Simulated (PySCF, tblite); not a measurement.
**C₃H₆F₄Ge, a complex of two parts: infrared bands, interaction energy, NMR shifts, core binding energies and electronic excitations**

What infrared bands, interaction energy, NMR shifts, core binding energies and electronic excitations should one expect for `[F][Ge]([F])([F])[F]` with `C1CC1`?

Programs: tblite 0.8.0 and PySCF 2.14.0. All values are calculated, for the isolated system unless a continuum is named. Atoms count from 0, parts from 1.

## (1) Starting point

14 atoms, charge 0, multiplicity 1; geometry: rigid parts in contact. Parts: 1 = atoms 0–4, `[F][Ge]([F])([F])[F]`, charge 0; 2 = atoms 5–13, `C1CC1`, charge 0.

## (2) Search for minima with GFN2-xTB

What the job is given:

```
{"job": {"kind": "dock", "xc": "GFN2-xTB", "basis": "xTB"}, "charge": 0, "multiplicity": 1, "parts": [{"atoms": "0-4", "charge": 0, "multiplicity": 1}, {"atoms": "5-13", "charge": 0, "multiplicity": 1}]}
F     -0.613336     1.522116    -0.325351
Ge     0.000099    -0.000192    -0.000131
F      1.500780    -0.162886    -0.722014
F     -1.039452    -1.162164    -0.606613
F      0.151908    -0.196874     1.654110
C      3.889083     2.314613    -0.798627
C      2.407853     2.513391    -0.875193
C      3.325694     3.693653    -0.940401
H      4.319434     2.031179     0.149634
H      4.390723     1.877406    -1.648214
H      1.896802     2.212097    -1.776882
H      1.824223     2.367382     0.021017
H      3.371076     4.355803    -0.089195
H      3.443723     4.199001    -1.886770
```

With the program's defaults for keys left out, this is: GFN2-xTB search for minima from random contacts, gas phase.

Launch:

```sh
OMP_NUM_THREADS=1 python cluster_run.py task.json out
```

This one command runs all jobs of the session in turn.

What it wrote:

```text
step      E/eV     max force
  0    -828.52727    0.281
  1    -828.52979    0.263
  2    -828.53394    0.255
  3    -828.53851    0.255
  4    -828.54510    0.252
  5    -828.54950    0.164
  6    -828.55135    0.091
  7    -828.55220    0.083
  8    -828.55296    0.088
  9    -828.55408    0.107
 10    -828.55553    0.117
 11    -828.55697    0.120
 12    -828.55804    0.082
 13    -828.55882    0.084
 14    -828.55953    0.075
 15    -828.56024    0.073
 16    -828.56092    0.075
 17    -828.56155    0.075
 18    -828.56222    0.073
 19    -828.56300    0.073
 20    -828.56388    0.082
 21    -828.56488    0.092
 22    -828.56610    0.134
 23    -828.56767    0.139
 24    -828.56956    0.114
 25    -828.57159    0.137
 26    -828.57358    0.119
 27    -828.57543    0.143
 28    -828.57707    0.104
 29    -828.57830    0.080
 30    -828.57910    0.069
 31    -828.57975    0.080
 32    -828.58047    0.080
 33    -828.58125    0.067
 34    -828.58190    0.057
 35    -828.58237    0.059
 36    -828.58285    0.064
 37    -828.58359    0.082
 38    -828.58484    0.125
 39    -828.58704    0.201
 40    -828.59194    0.284
 41    -828.59625    0.227
 42    -828.59918    0.134
 43    -828.60045    0.116
 44    -828.60167    0.100
 45    -828.60321    0.095
 46    -828.60539    0.083
 47    -828.60696    0.070
 48    -828.60766    0.044
 49    -828.60785    0.030
 50    -828.60797    0.031
 51    -828.60809    0.030
 52    -828.60820    0.028
 53    -828.60830    0.025
 54    -828.60843    0.033
 55    -828.60860    0.034
 56    -828.60879    0.032
 57    -828.60892    0.033
 58    -828.60900    0.029
 59    -828.60906    0.024
 60    -828.60912    0.022
 61    -828.60920    0.022
 62    -828.60929    0.025
 63    -828.60940    0.033
 64    -828.60953    0.034
 65    -828.60966    0.026
 66    -828.60977    0.024
 67    -828.60986    0.026
 68    -828.60996    0.035
 69    -828.61012    0.049
 70    -828.61042    0.069
 71    -828.61090    0.081
 72    -828.61147    0.073
 73    -828.61191    0.055
 74    -828.61219    0.054
 75    -828.61245    0.061
 76    -828.61282    0.069
 77    -828.61330    0.065
 78    -828.61379    0.055
 79    -828.61422    0.070
 80    -828.61463    0.075
 81    -828.61502    0.074
 82    -828.61532    0.052
 83    -828.61551    0.045
 84    -828.61569    0.067
 85    -828.61599    0.078
 86    -828.61697    0.106
 87    -828.61840    0.148
 88    -828.62077    0.166
 89    -828.62314    0.162
 90    -828.62324    0.287
 91    -828.62955    0.100
 92    -828.63216    0.099
 93    -828.63620    0.262
 94    -828.63935    0.189
 95    -828.64408    0.140
 96    -828.65155    0.224
 97    -828.65332    0.234
 98    -828.65321    0.302
 99    -828.65635    0.073
100    -828.65698    0.044
101    -828.65730    0.040
102    -828.65750    0.032
103    -828.65762    0.028
104    -828.65782    0.027
105    -828.65796    0.028
106    -828.65810    0.028
107    -828.65821    0.023
108    -828.65828    0.018
109    -828.65831    0.014

distinct minima (kcal/mol above the lowest): 0.00 0.63 1.32
binding energy -5.424 kcal/mol
```

Relaxation path:

```csv
step,energy from step 0 (eV),largest force (eV/Å)
0,0.0000,0.2816
4,-0.0178,0.2520
8,-0.0257,0.0883
12,-0.0308,0.0814
16,-0.0336,0.0744
20,-0.0366,0.0817
24,-0.0423,0.1136
28,-0.0498,0.1048
32,-0.0532,0.0795
36,-0.0556,0.0645
40,-0.0647,0.2834
44,-0.0744,0.1004
48,-0.0804,0.0434
52,-0.0809,0.0280
56,-0.0815,0.0319
60,-0.0818,0.0216
64,-0.0823,0.0342
68,-0.0827,0.0343
72,-0.0842,0.0729
76,-0.0856,0.0691
80,-0.0874,0.0756
84,-0.0884,0.0669
88,-0.0935,0.1657
92,-0.1049,0.0990
96,-0.1243,0.2242
100,-0.1297,0.0441
104,-0.1305,0.0274
108,-0.1310,0.0177
109,-0.1310,0.0134
```

Distances of close pairs at the start and the end, largest changes first:

```csv
bond,before (Å),after (Å),change (Å)
C5–C6,1.496,1.503,+0.006
C6–H11,1.079,1.083,+0.004
Ge1–F4,1.673,1.676,+0.003
Ge1–F3,1.673,1.676,+0.003
F0–Ge1,1.673,1.676,+0.003
C6–H10,1.079,1.081,+0.002
C5–C7,1.496,1.495,-0.002
C5–H8,1.079,1.081,+0.001
```

Contacts between the parts in the structure taken on (a selection, picked against the atoms' radii; other short pairs can be missing):

```csv
atoms,distance (Å),kind (by distance and angle),angle (°)
Ge1···C6,3.30,inside the van der Waals sum,–
```

Minima and a leading contact of each: 0.00 kcal/mol, Ge1···C6 3.30 Å (inside the van der Waals sum); 0.63 kcal/mol, Ge1···H12 2.95 Å (inside the van der Waals sum); 1.32 kcal/mol, Ge1···H10 2.88 Å (inside the van der Waals sum).

## (3) Infrared spectrum: GFN2-xTB

What the job is given:

```
{"job": {"kind": "ir", "xc": "GFN2-xTB", "basis": "xTB"}, "charge": 0, "multiplicity": 1, "parts": [{"atoms": "0-4", "charge": 0, "multiplicity": 1}, {"atoms": "5-13", "charge": 0, "multiplicity": 1}]}
F     -0.625403     1.232031    -0.741425
Ge     0.449607     0.072149    -0.185221
F      1.541934    -0.359410    -1.377894
F     -0.447676    -1.296920     0.175648
F      1.180806     0.538604     1.249052
C      3.381416     2.062719    -0.643112
C      2.116546     2.832404    -0.900413
C      3.425088     3.550393    -0.779270
H      3.535173     1.635744     0.337649
H      3.785156     1.464877    -1.446221
H      1.660399     2.765648    -1.878498
H      1.406313     2.954379    -0.091433
H      3.598189     4.139360     0.108150
H      3.861062     3.972546    -1.671643
```

Level: GFN2-xTB harmonic vibrations, gas phase.

What it wrote:

```text
mode    cm-1     km/mol
  1      25.7      0.21
  2      47.4      0.31
  3      64.3      0.41
  4      66.1      2.02
  5      85.1      2.38
  6      97.5      4.46
  7     140.0      1.60
  8     141.8      1.24
  9     186.7     48.03
 10     190.2     49.94
 11     193.6     70.37
 12     475.7      0.23
 13     569.7    142.40
 14     573.9    123.95
 15     578.3    124.18
 16     770.5      0.01
 17     781.8      0.03
 18     854.8      1.18
 19     962.1      9.05
 20     981.6      5.69
 21    1057.1      3.06
 22    1076.9      1.01
 23    1078.1      2.96
 24    1120.7      0.04
 25    1158.9      0.01
 26    1168.7      0.03
 27    1296.2      0.29
 28    1428.3      0.03
 29    1437.8      0.02
 30    1492.6      0.50
 31    3038.0     33.39
 32    3068.9     11.82
 33    3077.0     21.55
 34    3092.7      6.03
 35    3094.4     24.87
 36    3113.3     61.71
```

The strongest bands and the atoms that carry them:

```csv
cm⁻¹,km/mol,atoms
190,49.9,"F3 31 %, Ge1 21 %, F2 19 %, F0 17 %"
194,70.4,"F4 30 %, F0 23 %, F2 19 %, Ge1 17 %"
570,142.4,"F3 58 %, Ge1 26 %, F4 12 %"
574,124.0,"F0 49 %, Ge1 27 %, F4 19 %"
578,124.2,"F2 48 %, Ge1 28 %, F4 22 %"
3113,61.7,"H12 35 %, H13 27 %, H9 17 %"
```

Strongest bands of the parts alone (cm⁻¹, km/mol): part 1: 582 (130), 582 (130), 582 (130); part 2: 3092 (37), 3093 (35), 3119 (107). Tight-binding stretches of bonds to Ge, As and heavier atoms can be hundreds of cm⁻¹ off.

On forming the cluster at 298.15 K and 1 atm (harmonic, kcal/mol): zero-point energy +0.33, all enthalpy terms beyond the electronic energy +0.97, −TΔS +7.57.

## (4) Interaction energy: PBE0-D3(BJ)/def2-SVPD

Same as in step 3 but for these lines:

```diff
@@ -1,2 +1,2 @@
-{"job": {"kind": "ir", "xc": "GFN2-xTB", "basis": "xTB"}, "charge": 0, "multiplicity": 1, "parts": [{"atoms": "0-4", "charge": 0, "multiplicity": 1}, {"atoms": "5-13", "charge": 0, "multiplicity": 1}]}
+{"job": {"kind": "inter", "xc": "PBE0", "basis": "def2-SVPD", "disp": "d3bj", "pairs": false}, "charge": 0, "multiplicity": 1, "parts": [{"atoms": "0-4", "charge": 0, "multiplicity": 1}, {"atoms": "5-13", "charge": 0, "multiplicity": 1}]}
 F     -0.625403     1.232031    -0.741425
```

Method: PBE0-D3(BJ)/def2-SVPD interaction energy, counterpoise and uncorrected, gas phase.

What it wrote:

```text
part 1, own basis, geometry of the cluster
coarse grid: 28616 points
cycle   1  E = -2475.1599616189  dE = -8.314e-02  |g| = 1.027e+00  |ddm| = 3.445e+00
cycle   2  E = -2474.9496083404  dE =  2.104e-01  |g| = 1.598e+00  |ddm| = 3.146e+00
cycle   3  E = -2475.3283541532  dE = -3.787e-01  |g| = 4.444e-02  |ddm| = 1.700e+00
cycle   4  E = -2475.3286087417  dE = -2.546e-04  |g| = 1.946e-02  |ddm| = 1.251e-01
cycle   5  E = -2475.3286489131  dE = -4.017e-05  |g| = 3.662e-03  |ddm| = 1.858e-02
cycle   6  E = -2475.3286504898  dE = -1.577e-06  |g| = 6.602e-04  |ddm| = 2.615e-03
final grid: 59456 points
cycle   7  E = -2475.3287590751  dE =  4.750e-08  |g| = 1.070e-03  |ddm| = 1.676e-03
cycle   8  E = -2475.3287587624  dE =  3.127e-07  |g| = 1.748e-03  |ddm| = 1.924e-03
cycle   9  E = -2475.3287592601  dE = -4.977e-07  |g| = 3.817e-05  |ddm| = 1.199e-03
cycle  10  E = -2475.3287592603  dE = -1.291e-10  |g| = 7.597e-06  |ddm| = 4.724e-05
converged SCF energy = -2475.3287592603

part 2, own basis, geometry of the cluster
coarse grid: 6984 points
cycle   1  E = -117.6301076924  dE =  2.704e-01  |g| = 2.762e-01  |ddm| = 3.840e+00
cycle   2  E = -117.6252547405  dE =  4.853e-03  |g| = 3.206e-01  |ddm| = 6.339e-01
cycle   3  E = -117.6525560069  dE = -2.730e-02  |g| = 1.573e-02  |ddm| = 3.079e-01
cycle   4  E = -117.6526080719  dE = -5.207e-05  |g| = 2.825e-03  |ddm| = 5.447e-02
cycle   5  E = -117.6526100034  dE = -1.932e-06  |g| = 1.423e-04  |ddm| = 1.183e-02
final grid: 65856 points
cycle   6  E = -117.6706448268  dE = -1.785e-05  |g| = 6.272e-03  |ddm| = 7.421e-02
cycle   7  E = -117.6706409104  dE =  3.916e-06  |g| = 7.449e-03  |ddm| = 1.400e-02
cycle   8  E = -117.6706553210  dE = -1.441e-05  |g| = 1.277e-04  |ddm| = 7.273e-03
cycle   9  E = -117.6706553251  dE = -4.041e-09  |g| = 2.475e-05  |ddm| = 6.207e-04
cycle  10  E = -117.6706553252  dE = -1.215e-10  |g| = 9.392e-06  |ddm| = 8.045e-05
converged SCF energy = -117.6706553252

part 1, own basis, relaxed alone
coarse grid: 28616 points
cycle   1  E = -2475.1621322531  dE = -7.494e-02  |g| = 1.025e+00  |ddm| = 3.456e+00
cycle   2  E = -2474.9558663642  dE =  2.063e-01  |g| = 1.589e+00  |ddm| = 3.133e+00
cycle   3  E = -2475.3292714879  dE = -3.734e-01  |g| = 4.398e-02  |ddm| = 1.689e+00
cycle   4  E = -2475.3295234965  dE = -2.520e-04  |g| = 1.901e-02  |ddm| = 1.244e-01
cycle   5  E = -2475.3295617469  dE = -3.825e-05  |g| = 3.574e-03  |ddm| = 1.847e-02
cycle   6  E = -2475.3295632649  dE = -1.518e-06  |g| = 2.016e-04  |ddm| = 2.386e-03
final grid: 59456 points
cycle   7  E = -2475.3296036966  dE = -4.362e-08  |g| = 2.099e-04  |ddm| = 8.886e-04
cycle   8  E = -2475.3296036954  dE =  1.296e-09  |g| = 2.235e-04  |ddm| = 3.944e-04
cycle   9  E = -2475.3296037013  dE = -5.935e-09  |g| = 4.270e-05  |ddm| = 1.963e-04
cycle  10  E = -2475.3296037016  dE = -2.706e-10  |g| = 6.862e-06  |ddm| = 3.818e-05
converged SCF energy = -2475.3296037016

part 2, own basis, relaxed alone
coarse grid: 6984 points
cycle   1  E = -117.6298180518  dE =  2.789e-01  |g| = 2.778e-01  |ddm| = 3.851e+00
cycle   2  E = -117.6248866457  dE =  4.931e-03  |g| = 3.225e-01  |ddm| = 6.389e-01
cycle   3  E = -117.6524894072  dE = -2.760e-02  |g| = 1.578e-02  |ddm| = 3.101e-01
cycle   4  E = -117.6525417170  dE = -5.231e-05  |g| = 2.816e-03  |ddm| = 5.468e-02
cycle   5  E = -117.6525436358  dE = -1.919e-06  |g| = 1.327e-04  |ddm| = 1.183e-02
final grid: 65856 points
cycle   6  E = -117.6705866090  dE = -1.794e-05  |g| = 6.331e-03  |ddm| = 7.190e-02
cycle   7  E = -117.6705826194  dE =  3.990e-06  |g| = 7.518e-03  |ddm| = 1.423e-02
cycle   8  E = -117.6705972835  dE = -1.466e-05  |g| = 1.264e-04  |ddm| = 7.339e-03
cycle   9  E = -117.6705972875  dE = -3.938e-09  |g| = 2.431e-05  |ddm| = 6.022e-04
cycle  10  E = -117.6705972876  dE = -1.243e-10  |g| = 7.091e-06  |ddm| = 8.136e-05
converged SCF energy = -117.6705972876

cluster
final grid: 125312 points
cycle   1  E = -2593.0038522070  dE = -5.512e-03  |g| = 2.839e-02  |ddm| = 2.190e+00
cycle   2  E = -2593.0038393860  dE =  1.282e-05  |g| = 3.290e-02  |ddm| = 1.599e-01
cycle   3  E = -2593.0040740493  dE = -2.347e-04  |g| = 4.554e-03  |ddm| = 4.667e-02
cycle   4  E = -2593.0040775076  dE = -3.458e-06  |g| = 1.668e-03  |ddm| = 9.167e-03
cycle   5  E = -2593.0040779815  dE = -4.739e-07  |g| = 6.755e-04  |ddm| = 3.340e-03
cycle   6  E = -2593.0040780729  dE = -9.141e-08  |g| = 1.270e-04  |ddm| = 1.309e-03
cycle   7  E = -2593.0040780751  dE = -2.198e-09  |g| = 4.900e-05  |ddm| = 1.861e-04
cycle   8  E = -2593.0040780755  dE = -4.029e-10  |g| = 7.562e-06  |ddm| = 6.251e-05
converged SCF energy = -2593.0040780755

part 1 in the basis of the cluster
final grid: 125312 points
cycle   1  E = -2475.3311039536  dE = -2.343e-03  |g| = 3.665e-03  |ddm| = 1.770e+00
cycle   2  E = -2475.3311066526  dE = -2.699e-06  |g| = 3.061e-03  |ddm| = 6.306e-02
cycle   3  E = -2475.3311077318  dE = -1.079e-06  |g| = 1.039e-03  |ddm| = 8.259e-03
cycle   4  E = -2475.3311078644  dE = -1.326e-07  |g| = 2.616e-04  |ddm| = 1.819e-03
cycle   5  E = -2475.3311078738  dE = -9.418e-09  |g| = 5.643e-05  |ddm| = 2.727e-04
cycle   6  E = -2475.3311078743  dE = -4.547e-10  |g| = 9.100e-06  |ddm| = 4.864e-05
converged SCF energy = -2475.3311078743

part 2 in the basis of the cluster
final grid: 125312 points
cycle   1  E = -117.6715629317  dE = -9.081e-04  |g| = 2.029e-03  |ddm| = 1.012e+00
cycle   2  E = -117.6715652189  dE = -2.287e-06  |g| = 2.248e-04  |ddm| = 4.550e-02
cycle   3  E = -117.6715652361  dE = -1.723e-08  |g| = 1.359e-04  |ddm| = 2.714e-03
cycle   4  E = -117.6715652406  dE = -4.480e-09  |g| = 3.544e-05  |ddm| = 3.031e-04
cycle   5  E = -117.6715652409  dE = -3.218e-10  |g| = 5.825e-06  |ddm| = 5.153e-05
converged SCF energy = -117.6715652409

Interaction energy (kcal/mol)
  counterpoise       -2.862
  uncorrected        -4.906
  dispersion part    -1.981
  deformation         0.495
  binding            -2.368

Decomposition of the uncorrected value (kcal/mol)
  electrostatic      -3.860
  Pauli               4.535
  orbital            -3.600
  dispersion         -1.981

Charge of each part in the cluster: -0.013 0.013
```

Run time: 49 s. Hardware: 1 thread of Arm Neoverse V1, shared host; peak memory 0.72 GiB.

Contacts at this geometry (a selection, picked against the atoms' radii; other short pairs can be missing):

```csv
atoms,distance (Å),kind (by distance and angle),angle (°)
Ge1···C6,3.30,inside the van der Waals sum,–
```

The decomposition goes in steps from the parts' own densities: electrostatics between them unchanged, then the rise on making their orbitals orthogonal (called Pauli here; it holds the exchange-correlation between the parts too, so it can be small or negative at long range), then orbital relaxation, then the dispersion term. Charges of the parts share the cluster's density out in proportion to the parts' own densities.

The SCF energies in the log hold no dispersion term; the tabulated energies do.

The parts:

```csv
part,SMILES,deformation (kcal/mol),HOMO alone (eV),charge in the cluster (e)
1,[F][Ge]([F])([F])[F],0.53,-12.93,-0.013
2,C1CC1,-0.04,-8.46,0.013
```

A deformation below zero shows that the part was relaxed at another level.

(Part 1 of 3 ends here.)
